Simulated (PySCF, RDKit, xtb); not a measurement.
# C2H4AlI: a search for the lowest isomer, part 2 of 4

Task: start from the formula C2H4AlI, draw up candidate structures, narrow them down in stages, and characterise the one that lies lowest at 1000 K.

xtb, the unnamed code and PySCF; isolated molecules.

## Step 5: A second relaxation of flagged starts

The search flagged some starts as rearranged, broken or without a Lewis structure after GFN2-xTB; these are relaxed at r2SCAN-D4/def2-SVP instead (label ending in r). The first, c150ar:

File job.py:

```python
from pyscf import gto, dft
from pyscf.geomopt.geometric_solver import kernel as optimise

mol = gto.M(
    atom='''
C      0.349936    -1.560392     2.949170
C     -0.199345    -2.054032     1.853655
Al     0.904985    -2.205197     0.176987
I     -2.172591    -2.637066     1.818475
H     -0.275689    -1.476979     3.864608
H      1.369588    -1.203466     3.012964
H      0.254838    -2.828907    -1.109779
H      2.433246    -1.779272     0.205556
''',
    charge=0,
    verbose=3,
    max_memory=3720,
    ecp={'I': 'def2-svp'},
    basis='def2-svp',
)

myscf = dft.RKS(mol, xc='r2scan')
myscf = myscf.density_fit(auxbasis='def2-universal-jkfit')
myscf.grids.level = 3
myscf.disp = 'd4'
myscf.max_cycle = 100
myscf.conv_tol = 1e-09
converged, mol_eq = optimise(myscf, maxsteps=120, convergence_set='GAU')
print('converged:', converged)
print(mol_eq.tostring())

myscf.reset(mol_eq)
mol = mol_eq
myscf.kernel()
if not myscf.converged:
    myscf = myscf.newton().run(myscf.mo_coeff, myscf.mo_occ)
e_final = myscf.e_tot
print(f'total energy: {e_final:.8f} hartree')
```

Launch:

```console
$ OMP_NUM_THREADS=2 python job.py
```

The program printed:

```text
#|     Arguments passed to driver run_optimizer():      |#
convergence_set           GAU
maxiter                   120
----------------------------------------------------------
Custom engine selected.
Bonds will be generated from interatomic distances less than 1.20 times sum of covalent radii
24 internal coordinates being used (instead of 24 Cartesians)
Internal coordinate system (atoms numbered from 1):
Distance 1-2
Distance 1-5
Distance 1-6
Distance 2-3
Distance 2-4
Distance 3-7
Distance 3-8
Angle 2-1-6
Angle 5-1-6
Angle 1-2-4
Angle 3-2-4
Angle 2-3-8
Angle 7-3-8
Out-of-Plane 1-2-5-6
Out-of-Plane 2-1-3-4
Out-of-Plane 3-2-7-8
Dihedral 5-1-2-3
Dihedral 5-1-2-4
Dihedral 6-1-2-3
Dihedral 6-1-2-4
Dihedral 1-2-3-7
Dihedral 1-2-3-8
Dihedral 4-2-3-7
Dihedral 4-2-3-8
Translation-X 1-8
Translation-Y 1-8
Translation-Z 1-8
Rotation-A 1-8
Rotation-B 1-8
Rotation-C 1-8
> ===== Optimization Info: ====
> Job type: Energy minimization
> Maximum number of optimization cycles: 120
> Initial / maximum trust radius (Angstrom): 0.100 / 0.300
> Convergence Criteria:
> Will converge when all 5 criteria are reached:
>  |Delta-E| < 1.00e-06
>  RMS-Grad  < 3.00e-04
>  Max-Grad  < 4.50e-04
>  RMS-Disp  < 1.20e-03
>  Max-Disp  < 1.80e-03
> === End Optimization Info ===

Geometry optimization cycle 1
Cartesian coordinates (Angstrom)
 Atom        New coordinates             dX        dY        dZ
   C   0.349936  -1.560392   2.949170    0.000000  0.000000  0.000000
   C  -0.199345  -2.054032   1.853655    0.000000  0.000000 -0.000000
  Al   0.904985  -2.205197   0.176987    0.000000  0.000000  0.000000
   I  -2.172591  -2.637066   1.818475    0.000000  0.000000  0.000000
   H  -0.275689  -1.476979   3.864608    0.000000  0.000000 -0.000000
   H   1.369588  -1.203466   3.012964    0.000000  0.000000  0.000000
   H   0.254838  -2.828907  -1.109779    0.000000  0.000000  0.000000
   H   2.433246  -1.779272   0.205556   -0.000000  0.000000  0.000000

WARN: Mole.unit (angstrom) is changed to Bohr

converged SCF energy = -618.601611285602
--------------- DFRKS_Scanner gradients ---------------
         x                y                z
0 C     0.0172286027    -0.0069122182    -0.0369170409
1 C    -0.0283761385     0.0021857947     0.0422781155
2 Al     0.0082636331     0.0024915772    -0.0108664368
3 I     0.0213896251     0.0069833683     0.0000559670
4 H    -0.0099339892    -0.0022421520     0.0018702667
5 H    -0.0103745170    -0.0013311326     0.0023197162
6 H     0.0017216092     0.0006040043     0.0035796280
7 H     0.0000842769    -0.0017463278    -0.0021776349
----------------------------------------------
cycle 1: E = -618.601611286  dE = -618.602  norm(grad) = 0.0724547
Step    0 : Gradient = 2.562e-02/5.096e-02 (rms/max) Energy = -618.6016112856
Hessian Eigenvalues: 2.30000e-02 2.30000e-02 2.65852e-02 ... 3.23963e-01 3.57297e-01 6.16358e-01

Geometry optimization cycle 2
Cartesian coordinates (Angstrom)
 Atom        New coordinates             dX        dY        dZ
   C   0.307229  -1.554232   2.970007   -0.042707  0.006160  0.020837
   C  -0.195434  -2.051833   1.821308    0.003911  0.002199 -0.032347
  Al   0.884244  -2.234845   0.189874   -0.020741 -0.029648  0.012887
   I  -2.247346  -2.685555   1.745847   -0.074755 -0.048489 -0.072628
   H  -0.133891  -1.387587   3.964447    0.141798  0.089392  0.099839
   H   1.364553  -1.262241   2.947021   -0.005035 -0.058775 -0.065943
   H   0.293107  -2.828394  -1.156056    0.038269  0.000513 -0.046277
   H   2.392245  -1.743410   0.277116   -0.041001  0.035862  0.071560
converged SCF energy = -618.605141051091
--------------- DFRKS_Scanner gradients ---------------
         x                y                z
0 C    -0.0082604917    -0.0005599401     0.0024559475
1 C     0.0007768421    -0.0016580695    -0.0068843237
2 Al     0.0016017998     0.0000887173     0.0003826401
3 I    -0.0008209005    -0.0006011465    -0.0005360947
4 H     0.0092124427     0.0041967273     0.0060069800
5 H    -0.0034661627    -0.0011777891     0.0015413161
6 H     0.0009392700     0.0000027955    -0.0013857434
7 H    -0.0000608823    -0.0002751248    -0.0014515398
----------------------------------------------
cycle 2: E = -618.605141051  dE = -0.00352977  norm(grad) = 0.0169912
Step    1 : Displace = 9.722e-02/1.965e-01 (rms/max) Trust = 1.000e-01 (=) Grad = 6.007e-03/1.177e-02 (rms/max) E (change) = -618.6051410511 (-3.530e-03) Quality = 0.525
Hessian Eigenvalues: 2.29973e-02 2.30004e-02 2.65686e-02 ... 3.21560e-01 3.52804e-01 6.38957e-01

Geometry optimization cycle 3
Cartesian coordinates (Angstrom)
 Atom        New coordinates             dX        dY        dZ
   C   0.346225  -1.542710   2.970482    0.038996  0.011522  0.000475
   C  -0.147435  -2.039606   1.817911    0.048000  0.012227 -0.003397
  Al   0.885604  -2.240425   0.179279    0.001360 -0.005579 -0.010596
   I  -2.214871  -2.669940   1.767003    0.032476  0.015615  0.021156
   H  -0.244251  -1.442971   3.888261   -0.110359 -0.055384 -0.076185
   H   1.401463  -1.224579   3.027327    0.036909  0.037662  0.080306
   H   0.245852  -2.837147  -1.143189   -0.047255 -0.008753  0.012867
   H   2.396759  -1.752178   0.242625    0.004514 -0.008768 -0.034490
converged SCF energy = -618.606826376029
--------------- DFRKS_Scanner gradients ---------------
         x                y                z
0 C     0.0018858874     0.0025625858     0.0032859957
1 C    -0.0003457651    -0.0014535581    -0.0053026865
2 Al    -0.0007204941     0.0001290811     0.0037351989
3 I    -0.0035674760    -0.0012943106    -0.0003257313
4 H    -0.0001739836    -0.0007399848    -0.0012172676
5 H     0.0029472273     0.0008633131     0.0017377802
6 H     0.0000829253    -0.0000724192    -0.0011336160
7 H    -0.0001416521     0.0000247924    -0.0007090089
----------------------------------------------
cycle 3: E = -618.606826376  dE = -0.00168532  norm(grad) = 0.00982849
Step    2 : Displace = 7.074e-02/1.443e-01 (rms/max) Trust = 1.000e-01 (=) Grad = 3.475e-03/5.509e-03 (rms/max) E (change) = -618.6068263760 (-1.685e-03) Quality = 0.851
Hessian Eigenvalues: 2.29940e-02 2.29997e-02 2.65735e-02 ... 3.27639e-01 3.75511e-01 6.10842e-01

Geometry optimization cycle 4
Cartesian coordinates (Angstrom)
 Atom        New coordinates             dX        dY        dZ
   C   0.337553  -1.549506   2.973411   -0.008672 -0.006796  0.002930
   C  -0.143531  -2.041197   1.819849    0.003903 -0.001591  0.001938
  Al   0.890544  -2.234734   0.172262    0.004941  0.005691 -0.007016
   I  -2.195614  -2.664934   1.763804    0.019256  0.005006 -0.003198
   H  -0.245637  -1.443317   3.897072   -0.001387 -0.000346  0.008810
   H   1.386048  -1.222092   3.017303   -0.015415  0.002487 -0.010024
   H   0.236639  -2.836374  -1.136593   -0.009213  0.000773  0.006596
   H   2.406036  -1.758775   0.237445    0.009277 -0.006597 -0.005180
converged SCF energy = -618.607003957268
--------------- DFRKS_Scanner gradients ---------------
         x                y                z
0 C    -0.0007062290    -0.0006632457    -0.0009996049
1 C    -0.0000732717    -0.0000434765     0.0001394257
2 Al    -0.0003244276     0.0001660348     0.0005659282
3 I     0.0009477938     0.0004442069     0.0003375893
4 H    -0.0000731797     0.0000863754     0.0003382459
5 H    -0.0000900363     0.0001729002     0.0002223755
6 H     0.0001884587    -0.0000245750    -0.0001313493
7 H     0.0000979337    -0.0001168909    -0.0003791034
----------------------------------------------
cycle 4: E = -618.607003957  dE = -0.000177581  norm(grad) = 0.00201551
Step    3 : Displace = 1.308e-02/1.976e-02 (rms/max) Trust = 1.414e-01 (+) Grad = 7.126e-04/1.392e-03 (rms/max) E (change) = -618.6070039573 (-1.776e-04) Quality = 0.881
Hessian Eigenvalues: 2.29946e-02 2.30654e-02 2.66098e-02 ... 3.31753e-01 3.77578e-01 6.28648e-01

Geometry optimization cycle 5
Cartesian coordinates (Angstrom)
 Atom        New coordinates             dX        dY        dZ
   C   0.339398  -1.549567   2.969848    0.001844 -0.000060 -0.003564
   C  -0.147862  -2.042354   1.818858   -0.004331 -0.001157 -0.000991
  Al   0.890866  -2.234438   0.173639    0.000322  0.000295  0.001376
   I  -2.202369  -2.668712   1.760868   -0.006755 -0.003777 -0.002936
   H  -0.238372  -1.440163   3.896038    0.007265  0.003154 -0.001034
   H   1.389414  -1.226644   3.006434    0.003366 -0.004552 -0.010868
   H   0.238744  -2.835292  -1.136075    0.002105  0.001082  0.000518
   H   2.404865  -1.755451   0.247556   -0.001171  0.003323  0.010110
converged SCF energy = -618.607017549841
--------------- DFRKS_Scanner gradients ---------------
         x                y                z
0 C     0.0000130563    -0.0001736423    -0.0003883444
1 C    -0.0000826893     0.0000431265     0.0001891834
2 Al     0.0000521504     0.0001744322     0.0003758560
3 I    -0.0001180098    -0.0000280256     0.0000107639
4 H     0.0000750460     0.0000651934     0.0000721186
5 H    -0.0001147465     0.0000086271     0.0000834335
6 H     0.0000815646     0.0000064291     0.0000244272
7 H     0.0000607741    -0.0000728878    -0.0002702149
----------------------------------------------
cycle 5: E = -618.60701755  dE = -1.35926e-05  norm(grad) = 0.00073448
Step    4 : Displace = 7.366e-03/1.158e-02 (rms/max) Trust = 2.000e-01 (+) Grad = 2.597e-04/4.256e-04 (rms/max) E (change) = -618.6070175498 (-1.359e-05) Quality = 1.029
Hessian Eigenvalues: 2.29158e-02 2.30786e-02 2.66048e-02 ... 3.54165e-01 3.78243e-01 6.13720e-01

Geometry optimization cycle 6
Cartesian coordinates (Angstrom)
 Atom        New coordinates             dX        dY        dZ
   C   0.340505  -1.549370   2.968515    0.001107  0.000197 -0.001333
   C  -0.146848  -2.042591   1.817342    0.001013 -0.000237 -0.001515
  Al   0.890168  -2.235883   0.171344   -0.000698 -0.001444 -0.002295
   I  -2.201548  -2.669227   1.759836    0.000821 -0.000516 -0.001032
   H  -0.238004  -1.440351   3.894123    0.000369 -0.000188 -0.001915
   H   1.390945  -1.227283   3.004529    0.001531 -0.000639 -0.001905
   H   0.239846  -2.835483  -1.139988    0.001102 -0.000191 -0.003913
   H   2.403081  -1.754847   0.251312   -0.001784  0.000604  0.003756
converged SCF energy = -618.607020298939
--------------- DFRKS_Scanner gradients ---------------
         x                y                z
0 C     0.0000419473     0.0000600237     0.0001401334
1 C    -0.0000129165     0.0000082297    -0.0000662522
2 Al    -0.0000502021     0.0000246867     0.0002010500
3 I    -0.0000958472    -0.0000407525    -0.0000162553
4 H     0.0000281494     0.0000018118    -0.0000311258
5 H     0.0000136436    -0.0000100597     0.0000151192
6 H     0.0000628678     0.0000022303    -0.0000440385
7 H    -0.0000203112    -0.0000224890    -0.0001014490
----------------------------------------------
cycle 6: E = -618.607020299  dE = -2.7491e-06  norm(grad) = 0.000321984
Step    5 : Displace = 2.371e-03/5.383e-03 (rms/max) Trust = 2.828e-01 (+) Grad = 1.138e-04/2.087e-04 (rms/max) E (change) = -618.6070202989 (-2.749e-06) Quality = 1.052
Hessian Eigenvalues: 2.25913e-02 2.31328e-02 2.66153e-02 ... 3.45381e-01 3.77445e-01 6.37022e-01

Geometry optimization cycle 7
Cartesian coordinates (Angstrom)
 Atom        New coordinates             dX        dY        dZ
   C   0.341090  -1.549891   2.966509    0.000585 -0.000521 -0.002005
   C  -0.145825  -2.043283   1.815265    0.001023 -0.000692 -0.002078
  Al   0.891134  -2.236254   0.169128    0.000966 -0.000372 -0.002216
   I  -2.200277  -2.669947   1.757603    0.001271 -0.000720 -0.002233
   H  -0.237861  -1.441215   3.891931    0.000143 -0.000863 -0.002192
   H   1.391364  -1.227267   3.002293    0.000419  0.000016 -0.002236
   H   0.239118  -2.835308  -1.141498   -0.000728  0.000175 -0.001510
   H   2.403940  -1.755115   0.252369    0.000859 -0.000268  0.001057
converged SCF energy = -618.607020722833
--------------- DFRKS_Scanner gradients ---------------
         x                y                z
0 C     0.0000333609     0.0000488198     0.0001379389
1 C     0.0000038473     0.0000025382    -0.0000250147
2 Al    -0.0000276310    -0.0000106370     0.0000268171
3 I    -0.0000169772    -0.0000031975    -0.0000101642
4 H    -0.0000221595    -0.0000142937    -0.0000165870
5 H     0.0000119941    -0.0000046878    -0.0000344909
6 H    -0.0000088600    -0.0000054686     0.0000088394
7 H    -0.0000058281     0.0000106989     0.0000100958
----------------------------------------------
cycle 7: E = -618.607020723  dE = -4.23895e-07  norm(grad) = 0.000167125
Step    6 : Displace = 1.209e-03/2.435e-03 (rms/max) Trust = 3.000e-01 (+) Grad = 5.909e-05/1.501e-04 (rms/max) E (change) = -618.6070207228 (-4.239e-07) Quality = 0.573
Hessian Eigenvalues: 1.90514e-02 2.32236e-02 2.62136e-02 ... 3.47574e-01 3.75620e-01 6.29019e-01

Geometry optimization cycle 8
Cartesian coordinates (Angstrom)
 Atom        New coordinates             dX        dY        dZ
   C   0.341511  -1.550476   2.964318    0.000421 -0.000585 -0.002191
   C  -0.145225  -2.043994   1.813114    0.000600 -0.000711 -0.002151
  Al   0.892021  -2.236582   0.166965    0.000887 -0.000328 -0.002162
   I  -2.199501  -2.670864   1.755713    0.000776 -0.000917 -0.001890
   H  -0.237443  -1.441766   3.889774    0.000418 -0.000552 -0.002156
   H   1.391690  -1.227606   3.000297    0.000326 -0.000339 -0.001996
   H   0.239889  -2.834974  -1.143842    0.000771  0.000334 -0.002344
   H   2.404814  -1.755717   0.252043    0.000874 -0.000602 -0.000326
converged SCF energy = -618.607020683886
--------------- DFRKS_Scanner gradients ---------------
         x                y                z
0 C     0.0000064316     0.0000129984     0.0000561547
1 C     0.0000041774     0.0000137303     0.0000354902
2 Al    -0.0000051278    -0.0000196193    -0.0000672151
3 I     0.0000160037     0.0000115870     0.0000036183
4 H    -0.0000198885    -0.0000039014     0.0000082067
5 H    -0.0000014877    -0.0000010171    -0.0000179896
6 H    -0.0000247649    -0.0000073573     0.0000286741
7 H    -0.0000076936     0.0000175793     0.0000510902
----------------------------------------------
cycle 8: E = -618.607020684  dE = 3.89474e-08  norm(grad) = 0.000124237
Step    7 : Displace = 6.179e-04/1.294e-03 (rms/max) Trust = 3.000e-01 (=) Grad = 4.392e-05/7.021e-05 (rms/max) E (change) = -618.6070206839 (+3.895e-08) Quality = -0.154
Hessian Eigenvalues: 1.90514e-02 2.32236e-02 2.62136e-02 ... 3.47574e-01 3.75620e-01 6.29019e-01
Converged! =D

converged: True
C           0.34151101       -1.55047632        2.96431814
C          -0.14522537       -2.04399406        1.81311367
Al          0.89202104       -2.23658199        0.16696516
I          -2.19950130       -2.67086369        1.75571306
H          -0.23744251       -1.44176632        3.88977416
H           1.39168992       -1.22760576        3.00029683
H           0.23988853       -2.83497400       -1.14384161
H           2.40481440       -1.75571710        0.25204321
converged SCF energy = -618.60702068394
total energy: -618.60702068 hartree
```

Run time: 96 s. Hardware: 2 threads of Arm Neoverse V1, shared host; peak memory 0.91 GiB.

Energies at r2SCAN-D4/def2-SVP after that relaxation, from the lowest structure of the screen (which was not relaxed at this level):

```
 label                   SMILES     spin  energy (kcal/mol)
c150ar           C=[C]([AlH2])I  singlet               45.2
c733ar  [CH2]1[CH]2[I][AlH]12 ‡  singlet               56.9
```

‡ marks the bonded skeleton alone, with all bonds drawn single: no Lewis structure was assigned that passes a check against the bond lengths.

(Continued in part 3 of 4.)
